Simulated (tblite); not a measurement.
# C4H10GeN2Si: the cost of one run

Computed with tblite 0.8.0 and PySCF 2.14.0, with density-fitted response routines of our own, on a single molecule in the gas phase. Atoms count from 0, in the outputs and in this text.

### 1 The molecule as given

18 atoms, charge 0, multiplicity 1; geometry from: force field or distance geometry start.

Bonds of the start (Å): C0–N1 1.45, N1–Ge2 1.89, N1–C3 1.42, C3–C4 1.32, C4–Si5 1.83, Si5–C6 1.81, C6–N7 1.18, C0–H8 1.08, C0–H9 1.14, C0–H10 1.13, Ge2–H11 1.58, Ge2–H12 1.55, Ge2–H13 1.53, C3–H14 1.08, C4–H15 1.10, Si5–H16 1.47, Si5–H17 1.48.

### 2 Relaxing the molecule with GFN2-xTB

The job: settings as JSON, then the geometry in Å.

```
{"job": {"kind": "relax", "xc": "GFN2-xTB", "basis": "xTB"}, "charge": 0, "multiplicity": 1}
C     -0.459100     1.200400    -1.062100
N     -0.866000     0.077100    -0.246300
Ge    -1.946900     0.292900     1.288400
C     -0.462400    -1.258600    -0.515500
C      0.796000    -1.667100    -0.527000
Si     2.223800    -0.558000    -0.231200
C      1.772800     0.700800     0.984000
N      1.500100     1.527100     1.784600
H      0.432800     1.041900    -1.656200
H     -1.374800     1.385500    -1.708400
H     -0.390300     2.079600    -0.363200
H     -3.415000     0.329100     0.709600
H     -1.746400     1.672700     1.954100
H     -1.846300    -0.896300     2.238000
H     -1.249200    -1.977700    -0.696900
H      1.006800    -2.722300    -0.740700
H      2.643600     0.149100    -1.453700
H      3.371800    -1.369800     0.230700
```

The run is started by

```console
$ OMP_NUM_THREADS=1 python probes_run.py task.json out
```

The driver reads the jobs from task.json and runs them one after another.

**Question.** How long does this first job take on 1 thread of Intel Xeon at 2.50GHz, shared host, and how much memory does it need?

About 5.8 s, with a peak of 0.18 GiB.
